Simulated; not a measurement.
# CdAg2: one candidate of a structure search, part 2 of 2

Where does this trial cell of CdAg2 go when cell and atoms are let free?

DFT PBE, scalar-relativistic, plane waves, PAW. The steps go on from the part before.

### Step 4. Relaxation on the finer mesh

The end of the coarse run is made exact in the group found at a tolerance of 0.06 Å and reduced to its primitive cell.

Contents of input.yaml:

```yaml
crystal:
  lattice:
    - [0.0, 3.9401209322, 3.9401209322]
    - [3.9401209322, 0.0, 3.9401209322]
    - [3.9401209322, 3.9401209322, 0.0]
  atoms:
    - { symbol: Cd, position: [0.0, 0.0, 0.0] }
    - { symbol: Cd, position: [0.25, 0.25, 0.25] }
    - { symbol: Ag, position: [0.625, 0.625, 0.625] }
    - { symbol: Ag, position: [0.125, 0.625, 0.625] }
    - { symbol: Ag, position: [0.625, 0.625, 0.125] }
    - { symbol: Ag, position: [0.625, 0.125, 0.625] }
basis:
  ecutwfc: 420
kpoints:
  mp_grid: { grid: [8, 8, 8] }
hamiltonian:
  xc: pbe
scf:
  occupations: { method: gaussian, width: 0.1 }
output:
  forces: true
  stress: true
  eigenvalues: true
  write_density: true
  write_potential: true
  elf: true
  volumetric_format: npy
relax:
  adjacent_minimum: "off"
  f_tol: 0.01
  max_steps: 80
  cell: { stress_tol: 0.05 }
```

Started as:

```sh
$ dft run input.yaml --threads 1 --pin off --max-ram 2048MiB --backend cpu --events-out ev --progress --plain --runs-dir out
```

The program printed (excerpt; [...] marks lines left out):

```text
Warning: RAYON_NUM_THREADS=1 ignored (pool sized by the plan → 1); use --threads N
[...]
Pseudopotentials: kind: paw
Pseudopotential: Cd, paw, valence charge 20, recommended cutoff 420 eV (normal), Cd.paw
Pseudopotential: Ag, paw, valence charge 19, recommended cutoff 420 eV (normal), Ag.paw
Functional definition: PBE
[...]
Crystal: 6 atoms, lattice volume = 122.337 Å³
Basis set: ecut = 420 eV, 2421 PW (Γ), exchange–correlation on 80×80×80 points (8 copies of the dense FFT grid, shifted against one another)
Bands: 70, of which v1, the nominal top of the filled ones, is band 58 counted from 1 (57 counted from 0)
Symmetry: 48 space group operations
Space group: Fd-3m (ITA 227), of the structure as read, at distance tolerance 5.0e-5 Å
k-points: 29 of 512
[...]
SCF iter   1: F=—  HF=-46870.952208 eV  |F-HF|=—  |Δ(HF+E_count)|=         —  Δρ=1.54e-3  dr2=6.39e-3  ethr=1.77e-3  ⟨swp⟩=5.4  Hψ=6425  notcnv=0  defer=53
[...]
       -0.000000      -0.000650      -0.000000
        0.000000      -0.000000      -0.000650
  P = ⅓ Tr σ = -0.0007 GPa (-0.007 kbar)
--- Band table (eV; the first three rows and the last of 29) ---
[...]
--- Relaxed structure (3 steps of the walk, 3 accepted, 1 SCFs on fresh bases) ---
  F+E_penalty+E_count = -46870.95433365 eV   max|allowed force component| = 1.581e-17 eV/Å   (the final SCF, on the basis selected at the relaxed cell)
  cell:  # Å, volume = 121.4633 Å³
    - [-7.404212485301404e-35, 3.9307167436404127, 3.9307167436404127]
    - [3.9307167436404127, -5.334217596937571e-35, 3.9307167436404127]
    - [3.9307167436404127, 3.9307167436404127, -3.3438378965877316e-35]
  atoms:
    - { symbol: Cd, position: [5.087685718526876e-35, -5.066470453607297e-35, -4.760440257142349e-35] }
    - { symbol: Cd, position: [0.25000000000000006, 0.25000000000000006, 0.25000000000000006] }
    - { symbol: Ag, position: [0.625, 0.625, 0.625] }
    - { symbol: Ag, position: [0.125, 0.625, 0.625] }
    - { symbol: Ag, position: [0.625, 0.625, 0.125] }
    - { symbol: Ag, position: [0.625, 0.125, 0.625] }
```

Run time: 57 s. Hardware: 1 thread of Arm Neoverse V1, shared host; peak memory 0.5 GiB.

Step by step:

```
step  E - E(step 1) (eV/cell)  largest force component (eV/Å)  pressure (GPa)  volume (Å³)
   1                   0.0000                          0.0000           -0.48       122.34
   2                  -0.0016                          0.0000            0.16       121.18
   3                  -0.0017                          0.0000            0.00       121.46
   4                  -0.0013                          0.0000            0.00       121.46
```

Step 1 is the start. Step 4 repeats the geometry before it on a plane-wave basis chosen anew for that cell, so its energy need not be comparable with the rows above.

Lengths and angles in the start's conventional setting:

|  | before | after | change |
| --- | --- | --- | --- |
| a (Å) | 7.880 | 7.861 | -0.2 % |
| b (Å) | 7.880 | 7.861 | -0.2 % |
| c (Å) | 7.880 | 7.861 | -0.2 % |
| volume (Å³/atom) | 20.39 | 20.24 | -0.7 % |
| shortest distance (Å) | 2.786 | 2.779 | -0.2 % |
| space group (0.01 Å) | Fd-3m | Fd-3m | same |

The run keeps the 48 symmetry operations of the start, so it could not have lowered the symmetry.

Axes a, b and c in the maps are those of this run's conventional cell (a, b, c = 7.861, 7.861, 7.861 Å).

Density in a lattice plane of the grid's cell (edges 7.86 and 7.86 Å, at 0.125 of the third edge), which holds Ag.

Ten even steps from '0' (0.08 e/Å³) to '9' (18.38 e/Å³):
```
000000002320000000000000
000000026962000000000000
000000026962000000000000
000000002320000000000000
000000000000000000000000
002320000000000000000000
026962000000000000000000
026962000000000000000000
002320000000000000000000
000000000000000000000000
000000000000000000002320
000000000000000000026962
000000000000000000026962
000000000000000000002320
000000000000000000000000
000000000000002320000000
000000000000026962000000
000000000000026962000000
000000000000002320000000
000000000000000000000000
```
Columns run along the first of these edges and rows up along the second, over one cell in 24 and 20 even steps from the bottom left corner. Atoms in the plane (fractional): Ag at (0.12, 0.62), Ag at (0.62, 0.12), Ag at (0.37, 0.87), Ag at (0.87, 0.37).

ELF in the same plane.

Ten even steps from ' ' (0.16) to '@' (0.81):
```
              --++**++::                        
            ..++%%@@%%++..                      
            ..++%%@@%%++..                      
              ::++**++--                        
    ......      ......              ..          
  --++**++::                                    
..++%%@@%%++..                                  
..++%%@@%%++..                                  
  ::++**++--                                    
    ......              ..              ......  
                                      --++**++::
..                                  ..++%%@@%%++
..                                  ..++%%@@%%++
                                      ::++**++--
            ..              ......      ......  
                          --++**++::            
                        ..++%%@@%%++..          
                        ..++%%@@%%++..          
                          ::++**++--            
..              ......      ......              
```
Columns run along the first of these edges and rows up along the second, over one cell in 24 and 20 even steps from the bottom left corner. Atoms in the plane (fractional): Ag at (0.12, 0.62), Ag at (0.62, 0.12), Ag at (0.37, 0.87), Ag at (0.87, 0.37).

Both are smooth fields of the valence electrons: close to the nuclei they are not physical.

### Step 5. Variant: ecutwfc 36.7 Ry, dispersion d3bj

input.yaml, as its differences from that of step 4:

```diff
@@ -13,3 +13,3 @@
 basis:
-  ecutwfc: 420
+  ecutwfc: "36.7 Ry"
 kpoints:
@@ -18,2 +18,3 @@
   xc: pbe
+  dispersion: d3bj
 scf:
@@ -22,8 +23,4 @@
   forces: true
+  eigenvalues: true
   stress: true
-  eigenvalues: true
-  write_density: true
-  write_potential: true
-  elf: true
-  volumetric_format: npy
 relax:
```

Started as:

```sh
$ dft run input.yaml --threads 1 --pin off --max-ram 2048MiB --backend cpu --events-out ev --progress --plain --runs-dir out
```

The program printed (excerpt; [...] marks lines left out):

```text
Warning: RAYON_NUM_THREADS=1 ignored (pool sized by the plan → 1); use --threads N
[...]
Pseudopotentials: kind: paw
Pseudopotential: Cd, paw, valence charge 20, recommended cutoff 420 eV (normal), Cd.paw
Pseudopotential: Ag, paw, valence charge 19, recommended cutoff 420 eV (normal), Ag.paw
Functional definition: PBE
[...]
Crystal: 6 atoms, lattice volume = 122.337 Å³
Basis set: ecut = 499.3289376138798 eV, 3119 PW (Γ), exchange–correlation on 90×90×90 points (8 copies of the dense FFT grid, shifted against one another)
Bands: 70, of which v1, the nominal top of the filled ones, is band 58 counted from 1 (57 counted from 0)
Symmetry: 48 space group operations
Space group: Fd-3m (ITA 227), of the structure as read, at distance tolerance 5.0e-5 Å
k-points: 29 of 512
[...]
        0.000000      -0.033108      -0.000000
        0.000000      -0.000000      -0.033108
  P = ⅓ Tr σ = -0.0331 GPa (-0.331 kbar)
--- Band table (eV; the first three rows and the last of 29) ---
[...]
--- Relaxed structure (4 steps of the walk, 4 accepted, 1 SCFs on fresh bases) ---
  F+E_penalty+E_count = -46873.96221113 eV   max|allowed force component| = 1.667e-17 eV/Å   (the final SCF, on the basis selected at the relaxed cell)
  cell:  # Å, volume = 114.9675 Å³
    - [1.178304782607105e-33, 3.8593578410409397, 3.8593578410409397]
    - [3.8593578410409397, 4.522142679194836e-34, 3.8593578410409397]
    - [3.8593578410409397, 3.8593578410409397, -1.4012273090462876e-34]
  atoms:
    - { symbol: Cd, position: [1.7288451978371822e-34, 7.865692064340185e-35, -3.5604650946691566e-34] }
    - { symbol: Cd, position: [0.25, 0.25, 0.25] }
    - { symbol: Ag, position: [0.625, 0.625, 0.625] }
    - { symbol: Ag, position: [0.12499999999999989, 0.625, 0.625] }
    - { symbol: Ag, position: [0.625, 0.625, 0.12499999999999989] }
    - { symbol: Ag, position: [0.625, 0.12499999999999989, 0.625] }
```

It took 89 s on 1 thread of Arm Neoverse V1, shared host; peak memory 0.56 GiB.

| run | ending | energy change | pressure (GPa) | gap (eV) | force (eV/Å) | cycles | time |
| --- | --- | --- | --- | --- | --- | --- | --- |
| step 4 | converged | 0 | 0.0 | 0.00 | 0.00 | - | 57 s |
| variant | converged | -501.3 meV/atom (offset of the dispersion model) | 0.0 | 0.00 | 0.00 | - | 89 s |

Changing the cutoff and dispersion term moves the energy by -501.3 meV/atom, and the final volume goes from 121.46 to 114.97 Å³.

### Step 6. Outcome

The summary covers parts 1 to 2. Changes of volume or cell count from the first structure of part 1.

| quantity | value |
| --- | --- |
| symmetry at the end (tolerance 0.05 Å) | space group Fd-3m (No. 227) |
| conventional cell | a = 7.861 Å, b = 7.861 Å, c = 7.861 Å, α = 90.00°, β = 90.00°, γ = 90.00° |
| volume | 20.24 Å³/atom |
| energy over the elements | +0.03 eV/atom |
| gap on the mesh | none (metal) |

**Reading.** The space group Fd-3m (No. 227) is kept, and the volume per atom shrinks by 8.8 % from the first guess. The formation energy of this structure is too near zero to say whether it is bound against the elements. No finished test with a distortion of lower symmetry is shown, so the end may be a saddle point.
